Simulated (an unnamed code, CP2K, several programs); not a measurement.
Energy against volume for an ordered 8-atom cell of MgGeAs2 on the zincblende lattice (R3m), at fixed shape and fractional coordinates, computed by several methods (PBE and r2SCAN, where shown, with plane waves in the unnamed code); the cell shown is that of r2SCAN. With free coordinates or axes held, a curve is too stiff, and on another method's shape its minimum isn't the method's own volume. It is trigonal, R3m (No. 160); conventional cell a = 4.185 Å, c = 40.563 Å, 25.64 Å³ an atom. Mg has 4 As at 2.53–2.76 Å; Mg has 4 As at 2.56–2.58 Å; Ge has 4 As at 2.30–2.59 Å; Ge has 4 As at 2.46–2.57 Å; As has 4 Mg at 2.53–2.58 Å; As has 1 Ge at 2.30 Å and 3 Mg at 2.56 Å; As has 4 Ge at 2.46–2.59 Å; As has 3 Ge at 2.57 Å and 1 Mg at 2.76 Å. Spin-unpolarised throughout. Whether this structure exists isn't addressed. Energies count from each curve's lowest point; fits are third-order Birch-Murnaghan.

```
Mg Ge As
1.0
     2.09273    1.20824   13.52110
    -2.09273    1.20824   13.52110
     0.00000   -2.41648   13.52110
Mg Ge As
2 2 4
Direct
  0.99632 0.99632 0.99632
  0.24794 0.24794 0.24794
  0.50340 0.50340 0.50340
  0.75270 0.75270 0.75270
  0.31153 0.31153 0.31153
  0.56015 0.56015 0.56015
  0.81347 0.81347 0.81347
  0.06448 0.06448 0.06448
```

PBE/SZV (CP2K), on the shape of the cell shown:

| V (Å³/atom) | E (meV/atom) |
| --- | --- |
| 22.564 | 156.04 |
| 24.103 | 55.11 |
| 25.641 | 14.98 |
| 27.180 | 0.00 |
| 28.718 | 42.48 |

The points scatter about a smooth fit, so no fit is quoted.

PBE, on the shape of its own relaxed cell:
```tsv
V (Å³/atom)	E (meV/atom)
24.938	15.10
25.734	3.62
26.530	0.00
27.326	3.24
28.121	12.38
```
V₀ = 26.53 Å³ an atom and B₀ = 46 GPa.

light PBE (260 eV, its own mesh), on the shape of the cell shown:

| V (Å³/atom) | E (meV/atom) |
| --- | --- |
| 23.590 | 48.19 |
| 24.616 | 17.21 |
| 25.641 | 10.69 |
| 26.667 | 0.00 |
| 27.693 | 3.37 |
| 28.718 | 21.32 |

The points scatter about a smooth fit, as a low cutoff and a light mesh can make them, so no fit is quoted.

r2SCAN, on the shape of its own relaxed cell:
```csv
V (Å³/atom),E (meV/atom)
24.103,16.05
24.872,3.81
25.641,0.00
26.410,3.53
27.180,13.53
```
V₀ = 25.64 Å³ an atom and B₀ = 51 GPa.

Wall times with 8 atoms in the input, where recorded: PBE single point in the unnamed code (11 runs), 3.5 to 18 s each; r2SCAN single point in the unnamed code (5 runs), 34 to 46 s each. They ran on 2 threads of Arm Neoverse V2. The hosts were shared, and the unnamed code was a development build.
